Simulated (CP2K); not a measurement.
# C2H4BF2N (SMILES [H]/N=C\CB(F)F): GFN1-xTB

What is the energy change on altering one bond length of C2H4BF2N at GFN1-xTB? 

The calculation is run with CP2K 2026.2.

2 further runs of the same task are left out: 2 set aside as unsound or not needed.

**1. Starting point**

The species is C2H4BF2N (10 atoms), meant as a singlet with charge 0. As SMILES, `[H]/N=C\CB(F)F`. Geometry: relaxed at GFN2-xTB. This is one conformer, not always the lowest.

Bond lengths: N1–C2 1.248 Å, C2–C3 1.515 Å, C3–B4 1.580 Å, B4–F5 1.316 Å, B4–F6 1.316 Å, N1–H7 1.019 Å, C2–H8 1.086 Å, C3–H9 1.091 Å, C3–H10 1.091 Å. Some angles: N1–C2–C3 128.0°, C2–C3–B4 109.5°, C3–B4–F5 122.9°, C3–B4–F6 122.7°, F5–B4–F6 114.3°, N1–C2–H8 116.9°, C3–C2–H8 115.2°, C2–N1–H7 115.8°, C2–C3–H9 109.6°, C2–C3–H10 107.3°.

**2. Energy and forces at GFN1-xTB**

File molecule.xyz:

```xyz
10

N      0.305170    -2.021930    -0.364720
C     -0.267620    -1.069710     0.203960
C      0.293600     0.301820     0.518750
B     -0.371770     1.374850    -0.431040
F      0.276560     1.957650    -1.416880
F     -1.634510     1.729740    -0.327600
H      1.268390    -1.853140    -0.652290
H     -1.297350    -1.228310     0.509470
H      1.378280     0.288590     0.400930
H      0.049250     0.520430     1.559430
```

File run.inp:

```
&GLOBAL
   PROJECT_NAME run
   RUN_TYPE ENERGY_FORCE
   PRINT_LEVEL MEDIUM
&END GLOBAL

&FORCE_EVAL
   METHOD QS
   &DFT
      CHARGE 0
      MULTIPLICITY 1
      &QS
         METHOD XTB
         EPS_DEFAULT 1.0E-10
         &XTB
            GFN_TYPE 1
            CHECK_ATOMIC_CHARGES F
         &END XTB
      &END QS
      &POISSON
         PERIODIC NONE
         POISSON_SOLVER ANALYTIC
      &END POISSON
      &SCF
         SCF_GUESS ATOMIC
         EPS_SCF 1.0E-07
         MAX_SCF 150
         ADDED_MOS 8
         &DIAGONALIZATION
            ALGORITHM STANDARD
         &END DIAGONALIZATION
         &MIXING
            METHOD DIRECT_P_MIXING
            ALPHA 0.4
         &END MIXING
      &END SCF
      &PRINT
         &MOMENTS
            PERIODIC F
            REFERENCE COM
            MAX_MOMENT 1
         &END MOMENTS
         &MO ON
            ENERGIES T
            OCCUPATION_NUMBERS T
            NDIGITS 6
            &EACH
               QS_SCF 0
            &END EACH
            ADD_LAST NUMERIC
         &END MO
         &HIRSHFELD OFF
         &END HIRSHFELD
      &END PRINT
   &END DFT
   &SUBSYS
      &CELL
         ABC [angstrom] 19 20 19
         PERIODIC NONE
      &END CELL
      &TOPOLOGY
         COORD_FILE_NAME molecule.xyz
         COORD_FILE_FORMAT XYZ
         &CENTER_COORDINATES
         &END CENTER_COORDINATES
      &END TOPOLOGY
   &END SUBSYS
   &PRINT
      &FORCES ON
      &END FORCES
   &END PRINT
&END FORCE_EVAL
```

Launch:

```bash
$ OMP_NUM_THREADS=1 cp2k.psmp -i run.inp -o run.out
```

What it wrote:

```text
CP2K| version string:                                       CP2K version 2026.2
[...]
 GLOBAL| Method name                                                        CP2K
[...]
 GLOBAL| Run type                                                   ENERGY_FORCE
[...]
                             - Atoms:                                         10
[...]
                             - Spherical basis functions:                     32
[...]
 Number of electrons:                                                         34
[...]
     1 P_Mix/Diag. 0.40E+00    0.0     1.12687871       -21.1373883143 -2.11E+01
[...]
    17 DIIS/Diag.  0.29E-07    0.0     0.00000006       -21.3396461086 -8.53E-14
  *** SCF run converged in    17 steps ***
[...]
 TB_DIPOLE| Moment [Debye]          1.10286883      -0.01839208       1.55659425
 TB_DIPOLE| Derivative [a.u.]       0.00000000       0.00000000       0.00000000
[...]
 ENERGY| Total FORCE_EVAL ( QS ) energy [hartree]            -21.339646108621476
 FORCES| Atomic forces [hartree/bohr]
 FORCES|   Atom     x               y               z               |f|
 FORCES|      1  7.11862992E-03 -5.39073069E-03 -4.40688839E-03   9.95768721E-03
 FORCES|      2 -1.01869641E-02  1.99012184E-03  3.48143971E-03   1.09478420E-02
 FORCES|      3 -9.28601765E-04  3.44057190E-03 -6.84718423E-03   7.71905228E-03
 FORCES|      4  7.69873584E-03 -1.09560369E-02  9.58288853E-03   1.64662391E-02
 FORCES|      5  7.12313635E-03  2.83263838E-03 -6.40890209E-03   9.99184356E-03
 FORCES|      6 -9.98527265E-03  9.39338948E-04  3.28789408E-03   1.05545381E-02
 FORCES|      7  2.89482993E-03  1.63948996E-03 -4.95941429E-04   3.36361793E-03
 FORCES|      8 -3.74380406E-03  2.84755967E-03  2.32726976E-03   5.24793764E-03
 FORCES|      9  1.01196837E-04  1.52474870E-03 -3.94260514E-04   1.57814472E-03
 FORCES|     10 -9.18862972E-05  1.13229819E-03 -1.26315421E-04   1.14302137E-03
 FORCES| Sum    -3.82858892E-17 -3.76651835E-16  8.25619954E-17
 FORCES| Total atomic force                                       3.87490512E-16
[...]
```

Run time: 1.2 s. Hardware: 1 thread of AMD EPYC 7R43 (Zen 3), shared host; peak memory 0.19 GiB.

**3. The distorted shape, same level**

File molecule.xyz:

```xyz
10

N     -0.031995    -2.081013    -0.264059
C     -0.604785    -1.128793     0.304621
C     -0.043565     0.242737     0.619411
B     -0.708935     1.315767    -0.330379
F     -0.060605     1.898567    -1.316219
F     -1.971675     1.670657    -0.226939
H      1.268390    -1.853140    -0.652290
H     -1.634515    -1.287393     0.610131
H      1.041115     0.229507     0.501591
H     -0.287915     0.461347     1.660091
```

File job.inp:

```
&GLOBAL
  PROJECT_NAME job
  RUN_TYPE ENERGY_FORCE
  PRINT_LEVEL MEDIUM
&END GLOBAL

&FORCE_EVAL
  METHOD QUICKSTEP
  &DFT
    &QS
      METHOD XTB
      EPS_DEFAULT 1.0E-10
      &XTB
        GFN_TYPE 1
        CHECK_ATOMIC_CHARGES F
      &END XTB
    &END QS
    &POISSON
      PERIODIC NONE
      POISSON_SOLVER ANALYTIC
    &END POISSON
    &SCF
      SCF_GUESS ATOMIC
      EPS_SCF 1.0E-07
      MAX_SCF 150
      ADDED_MOS 8
      &DIAGONALIZATION
        ALGORITHM STANDARD
      &END DIAGONALIZATION
      &MIXING
        METHOD DIRECT_P_MIXING
        ALPHA 0.4
      &END MIXING
    &END SCF
    &PRINT
      &MOMENTS
        PERIODIC F
        REFERENCE COM
        MAX_MOMENT 1
      &END MOMENTS
      &MO ON
        ENERGIES T
        OCCUPATION_NUMBERS T
        NDIGITS 6
        &EACH
          QS_SCF 0
        &END EACH
        ADD_LAST NUMERIC
      &END MO
      &HIRSHFELD OFF
      &END HIRSHFELD
    &END PRINT
  &END DFT
  &SUBSYS
    &CELL
      ABC 19.2 20 19
      PERIODIC NONE
    &END CELL
    &TOPOLOGY
      COORD_FILE_NAME molecule.xyz
      COORD_FILE_FORMAT XYZ
      &CENTER_COORDINATES
      &END CENTER_COORDINATES
    &END TOPOLOGY
  &END SUBSYS
  &PRINT
    &FORCES ON
    &END FORCES
  &END PRINT
&END FORCE_EVAL
```

Launch:

```bash
$ OMP_NUM_THREADS=1 cp2k.psmp job.inp > job.out
```

What it wrote:

```text
CP2K| version string:                                       CP2K version 2026.2
[...]
 GLOBAL| Method name                                                        CP2K
[...]
 GLOBAL| Run type                                                   ENERGY_FORCE
[...]
                             - Atoms:                                         10
[...]
                             - Spherical basis functions:                     32
[...]
 Number of electrons:                                                         34
[...]
     1 P_Mix/Diag. 0.40E+00    0.0     1.17573048       -21.0741678837 -2.11E+01
[...]
    17 DIIS/Diag.  0.27E-07    0.0     0.00000004       -21.2938601295 -5.33E-14
  *** SCF run converged in    17 steps ***
[...]
 TB_DIPOLE| Moment [Debye]          0.96391905       0.06826997       1.62779218
 TB_DIPOLE| Derivative [a.u.]       0.00000000       0.00000000       0.00000000
[...]
 ENERGY| Total FORCE_EVAL ( QS ) energy [hartree]            -21.293860129501859
 FORCES| Atomic forces [hartree/bohr]
 FORCES|   Atom     x               y               z               |f|
 FORCES|      1  9.14766717E-02  7.64460031E-03 -3.03498212E-02   9.66826408E-02
 FORCES|      2  3.03731710E-03  4.35874134E-03 -3.51900289E-04   5.32426099E-03
 FORCES|      3 -3.03927315E-03  2.88454276E-03 -6.07551237E-03   7.38035357E-03
 FORCES|      4  7.76562324E-03 -1.06351935E-02  9.14892722E-03   1.60348094E-02
 FORCES|      5  6.99009432E-03  2.79350071E-03 -6.21397345E-03   9.76107222E-03
 FORCES|      6 -1.00245265E-02  8.88246342E-04  3.30309153E-03   1.05920030E-02
 FORCES|      7 -9.34275283E-02 -1.04693123E-02  3.01459583E-02   9.87273435E-02
 FORCES|      8 -2.80739979E-03  4.11901254E-04  1.01977790E-03   3.01514563E-03
 FORCES|      9  2.35482440E-06  6.94740997E-04 -6.81852553E-04   9.73444145E-04
 FORCES|     10  2.66665878E-05  1.42823204E-03  5.53049057E-05   1.42955115E-03
 FORCES| Sum    -1.54105786E-16 -4.70977424E-16  2.51372274E-16
 FORCES| Total atomic force                                       5.55658481E-16
[...]
```

It took 1.1 s on 1 thread of AMD EPYC 7R43 (Zen 3), shared host; peak memory 0.19 GiB.

**4. Results**

Level: GFN1-xTB.

```
                                                         quantity         value
                                        first shape: total energy  -21.33965 Eh
           first shape: dipole moment (from atomic charges alone)        1.91 D
                                         first shape: HOMO energy     -11.83 eV
                                         first shape: LUMO energy      -7.50 eV
                                       first shape: HOMO–LUMO gap       4.33 eV
                                   first shape: dispersion energy  -7.46 kJ/mol
                            first shape: largest force on an atom    0.847 eV/Å
                                    distorted shape: total energy  -21.29386 Eh
       distorted shape: dipole moment (from atomic charges alone)        1.89 D
                                     distorted shape: HOMO energy     -11.90 eV
                                     distorted shape: LUMO energy      -7.50 eV
                                   distorted shape: HOMO–LUMO gap       4.39 eV
                               distorted shape: dispersion energy  -7.70 kJ/mol
                        distorted shape: largest force on an atom    5.077 eV/Å
energy change with the N1–H7 bond stretched from 1.019 to 1.376 Å      1.246 eV
```

What this shows: With the N1–H7 bond stretched from 1.019 to 1.376 Å the energy rises by 1.25 eV (29 kcal/mol). The first shape isn't relaxed at this level, so the change isn't measured from a minimum. The largest force (first shape) is 0.85 eV/Å: the shape isn't a stationary point for this species at this level. The dipole (first shape) comes from point charges on the atoms alone, without atomic dipoles, so it is partial. The dipole (distorted shape) comes from point charges on the atoms alone, without atomic dipoles, so it is partial.
